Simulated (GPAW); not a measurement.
RuSe:

```
Ru Se
1.0
     3.18769    0.00000    0.00000
     0.00000    3.18769    0.00000
     0.00000    0.00000    3.18769
Ru Se
1 1
Direct
  0.00000 0.00000 0.00000
  0.50000 0.50000 0.50000
```

The cell comes from a database or a generator and needn't be the stable form of this composition.

```yaml
Program: GPAW 26.7.0
Task: relaxation of cell and atoms
Functional: RPBE
Potentials_or_basis: the program's PAW data sets (release 1.2.1) made for this functional
Cutoff: 600 eV
Basis: pw
k_mesh: 8 × 8 × 8
Occupations: fermi-dirac, width 0.05 eV
Spin: no spin polarisation
```

At the start: pressure -5.5 GPa; volume 16.20 Å³/atom.

Problem. Where does the relaxation end?

Solution. Over 4 steps the energy falls by 10.3 meV/atom and the volume is 15.61 Å³/atom (-3.6 %); space group Pm-3m (No. 221, to 0.05 Å).

Step by step:
```csv
step,energy change (eV),largest force (eV/Å),pressure (GPa),volume (Å³)
1,0.0000,0.0000,-5.53,32.39
2,-0.0111,0.0000,-3.86,32.01
3,-0.0205,0.0000,0.25,31.16
4,-0.0206,0.0000,-0.01,31.21
```

Final structure:
```
CELL_PARAMETERS angstrom
3.14849 0.00000 0.00000
0.00000 3.14849 0.00000
0.00000 0.00000 3.14849
ATOMIC_POSITIONS crystal
Ru 0.00000 0.00000 0.00000
Se 0.50000 0.50000 0.50000
```

Caveat: the real-space grid changes only in steps as the cell moves.

Timing: the RPBE cell relaxation behind this (2 atoms in its input) needed 44 s of wall time on one thread of Arm Neoverse V2. The host was shared with other jobs.
